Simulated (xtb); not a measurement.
# GFN1-xTB run of triplet GePH3Cl2

What is the solvation energy at fixed shape (GBSA, benzene) of triplet GePH3Cl2 at GFN1-xTB? 

Program for the calculation: xtb 6.7.1.

4 further runs of the same task are left out: 1 that didn't finish, 3 set aside as unsound or not needed.

## (1) The molecule

GePH3Cl2: 7 atoms, total charge 0, spin state triplet. SMILES of the parent species: `[PH2][GeH]([Cl])[Cl]`. The shape comes from GFN2-xTB, which is rough for such elements, and wasn't checked as a minimum. This is one conformer, not always the lowest. That shape belongs to the parent species and isn't relaxed for this state.

Bond lengths: P1–Ge2 2.338 Å, Ge2–Cl3 2.126 Å, Ge2–Cl4 2.139 Å, P1–H5 1.391 Å, P1–H6 1.393 Å, Ge2–H7 1.541 Å. Angles: P1–Ge2–Cl3 110.7°, P1–Ge2–Cl4 113.3°, Cl3–Ge2–Cl4 106.0°, P1–Ge2–H7 115.8°, Cl3–Ge2–H7 105.4°, Cl4–Ge2–H7 104.8°, Ge2–P1–H5 91.6°, Ge2–P1–H6 90.5°, H5–P1–H6 92.3°.

## (2) The energy at GFN1-xTB

Contents of in.coord:

```
$coord angs
    -0.3054700     1.6557500    -0.0870300  P
     0.5603700    -0.5153400    -0.0166800  Ge
     1.3624200    -0.9418500     1.9050300  Cl
    -0.9095500    -2.0240900    -0.3906500  Cl
    -1.0866000     1.3490500    -1.1969200  H
    -1.3194300     1.2939400     0.7974200  H
     1.6982600    -0.8174600    -1.0111700  H
$end
```

On the command line:

```console
xtb -c 0 --uhf 2 --gfn1 --sp -- in.coord | tee run.log
```

Standard output:

```text
* xtb version 6.7.1
[...]
[WARNING] Please study the warnings concerning your input carefully
-1- prog_main_parseArguments: The use of '--gfn1' is discouraged, please use '--gfn 1' next time
########################################################################
[...]
          :  # basis functions                  46          :
[...]
          :  # electrons                        26          :
[...]
          :  Hamiltonian                  GFN1-xTB          :
[...]
          :  net charge                          0          :
          :  unpaired electrons                  2          :
[...]
   *** convergence criteria satisfied after 13 iterations ***
[...]
         ::                     SUMMARY                     ::
         :::::::::::::::::::::::::::::::::::::::::::::::::::::
         :: total energy             -14.356105241602 Eh    ::
         :: gradient norm              0.083827446674 Eh/a0 ::
         :: HOMO-LUMO gap              0.698992705852 eV    ::
         ::.................................................::
         :: SCC energy               -14.392300124556 Eh    ::
         :: -> electrostatic           0.006416692429 Eh    ::
         :: repulsion energy           0.039564875565 Eh    ::
         :: dispersion energy         -0.003369992610 Eh    ::
         :: halogen bond corr.         0.000000000000 Eh    ::
         :: add. restraining           0.000000000000 Eh    ::
         :: total charge               0.000000000088 e     ::
         :::::::::::::::::::::::::::::::::::::::::::::::::::::
[...]
        14        1.0000           -0.2217030              -6.0328 (HOMO)
        15        0.0000           -0.1960155              -5.3339 (LUMO)
[...]
     #   Z sym  total        # sym  WBO       # sym  WBO       # sym  WBO
 ---------------------------------------------------------------------------
     1  15 P    2.901 --     5 H    0.953     6 H    0.928     2 Ge   0.757
                             4 Cl   0.127
     2  32 Ge   4.128 --     3 Cl   1.220     4 Cl   1.187     7 H    0.864
                             1 P    0.757
     3  17 Cl   1.424 --     2 Ge   1.220
     4  17 Cl   1.428 --     2 Ge   1.187     1 P    0.127
     5   1 H    1.006 --     1 P    0.953
     6   1 H    1.003 --     1 P    0.928
     7   1 H    0.991 --     2 Ge   0.864
 ---------------------------------------------------------------------------
[...]
          | TOTAL ENERGY              -14.356105241602 Eh   |
          | GRADIENT NORM               0.083827446674 Eh/α |
          | HOMO-LUMO GAP               0.698992705852 eV   |
           -------------------------------------------------
[...]
```

Standard error:

```text
normal termination of xtb
```

It took 0.029 s on 1 thread of AMD EPYC 9R45 (Zen 5), shared host.

## (3) The energy at GFN1-xTB (GBSA benzene)

Contents of detailed.inp:

```
$chrg 0
$spin 2
$end
```

in.coord is that of step 2.

On the command line:

```console
xtb in.coord --gbsa benzene -I detailed.inp --gfn 1 | tee run.log
```

Standard output:

```text
* xtb version 6.7.1
[...]
      * Solvation model:               GBSA
        Solvent                        benzene
[...]
        Solvent mass                       7.8110E+01 g/mol
[...]
          :  # basis functions                  46          :
[...]
          :  # electrons                        26          :
[...]
          :  Hamiltonian                  GFN1-xTB          :
[...]
          :  net charge                          0          :
          :  unpaired electrons                  2          :
[...]
   *** convergence criteria satisfied after 11 iterations ***
[...]
         ::                     SUMMARY                     ::
         :::::::::::::::::::::::::::::::::::::::::::::::::::::
         :: total energy             -14.366869665929 Eh    ::
         :: total w/o Gsasa/hb       -14.357978306666 Eh    ::
         :: gradient norm              0.086388578371 Eh/a0 ::
         :: HOMO-LUMO gap              0.744319275448 eV    ::
         ::.................................................::
         :: SCC energy               -14.403064548884 Eh    ::
         :: -> electrostatic           0.007985880577 Eh    ::
         :: -> Gsolv                  -0.011157945145 Eh    ::
         ::    -> Gelec               -0.002266585882 Eh    ::
         ::    -> Gsasa               -0.013120132260 Eh    ::
         ::    -> Ghb                  0.000000000000 Eh    ::
         ::    -> Gshift               0.004228772997 Eh    ::
         :: repulsion energy           0.039564875565 Eh    ::
         :: dispersion energy         -0.003369992610 Eh    ::
         :: halogen bond corr.         0.000000000000 Eh    ::
[...]
        14        1.0000           -0.2201870              -5.9916 (HOMO)
        15        0.0000           -0.1928337              -5.2473 (LUMO)
[...]
     #   Z sym  total        # sym  WBO       # sym  WBO       # sym  WBO
 ---------------------------------------------------------------------------
     1  15 P    2.896 --     5 H    0.949     6 H    0.925     2 Ge   0.767
                             4 Cl   0.123
     2  32 Ge   4.103 --     3 Cl   1.195     4 Cl   1.175     7 H    0.863
                             1 P    0.767
     3  17 Cl   1.390 --     2 Ge   1.195
     4  17 Cl   1.407 --     2 Ge   1.175     1 P    0.123
     5   1 H    1.004 --     1 P    0.949
     6   1 H    1.002 --     1 P    0.925
     7   1 H    0.991 --     2 Ge   0.863
 ---------------------------------------------------------------------------
[...]
          | TOTAL ENERGY              -14.366869665929 Eh   |
          | GRADIENT NORM               0.086388578371 Eh/α |
          | HOMO-LUMO GAP               0.744319275448 eV   |
           -------------------------------------------------
[...]
```

Standard error:

```text
normal termination of xtb
```

Wall time 0.025 s (1 thread of AMD EPYC 9R45 (Zen 5), shared host).

## (4) Results

At GFN1-xTB:

| quantity | value |
| --- | --- |
| gas phase: total energy | -14.35611 Eh |
| gas phase: dipole moment | 2.68 D |
| gas phase: HOMO energy (partly filled) | -6.03 eV |
| gas phase: LUMO energy | -5.33 eV |
| gas phase: dispersion energy | -8.85 kJ/mol |
| GBSA, benzene: total energy | -14.36687 Eh |
| GBSA, benzene: dipole moment | 3.17 D |
| GBSA, benzene: HOMO energy (partly filled) | -5.99 eV |
| GBSA, benzene: LUMO energy | -5.25 eV |
| GBSA, benzene: dispersion energy | -8.85 kJ/mol |
| GBSA, benzene: solvent term in the energy | -29.3 kJ/mol |
| energy change from gas to solvent at fixed shape | -0.293 eV |

What this shows: The solvent model (GBSA, benzene) lowers the energy by 0.29 eV (−28.3 kJ/mol) at the same shape.
